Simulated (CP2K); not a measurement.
ZrB in CP2K: the effect of functional

ZrB:

```xyz
2
Lattice="2.7911 0.0000 0.0000 -0.0343 2.7909 0.0000 0.0000 0.0000 4.0139" Properties=species:S:1:pos:R:3 pbc="T T T"
Zr    0.0000    0.0000    2.0070
B     1.3784    1.3954    2.0070
```

The cell was built by a generator and needn't be a form met in nature.

Alike in all runs:

```yaml
Program: CP2K 2026.2
Task: band structure
Potentials_or_basis: POTENTIAL_UZH Zr GTH-PBE-q12, B GTH-PBE-q3; TZVP-MOLOPT-PBE-GTH basis
Density_cutoff: 9524 eV
k_mesh: 10 × 10 × 7
Occupations: fermi-dirac, width 0.05 eV
Spin: no spin polarisation
```

Problem. One run gave: pressure 85.1 GPa. Which functional did it use?
A. r2SCAN
B. PBEsol
C. LDA
D. vdW-DF2
E. optB88-vdW

Solution. D.

```csv
functional,pressure (GPa)
LDA,72.8
PBEsol,74.4
vdW-DF2,85.1
optB88-vdW,78.2
WC,75.0
r2SCAN,78.7
```

Caveats: the potentials were made for another functional, which shifts forces and pressure; the pressure on the cell as given is tens of GPa; the basis of atomic orbitals isn't converged, which shifts pressures, moduli and gaps; this functional lacks dispersion, which binds the layers, so the pressure and a relaxed spacing across them are unreliable (some runs).

Runs at the PBE level aren't shown here.

Wall times with 2 atoms in the input: WC band structure, 1.9 min; LDA band structure, 1.9 min; PBEsol band structure, 1.9 min; vdW-DF2 band structure, 2 min; optB88-vdW band structure, 2.1 min; r2SCAN band structure, 4.6 min. They ran on one thread of Arm Neoverse V2. This isn't a like-for-like benchmark. The hosts were shared with other jobs, which can slow a run.
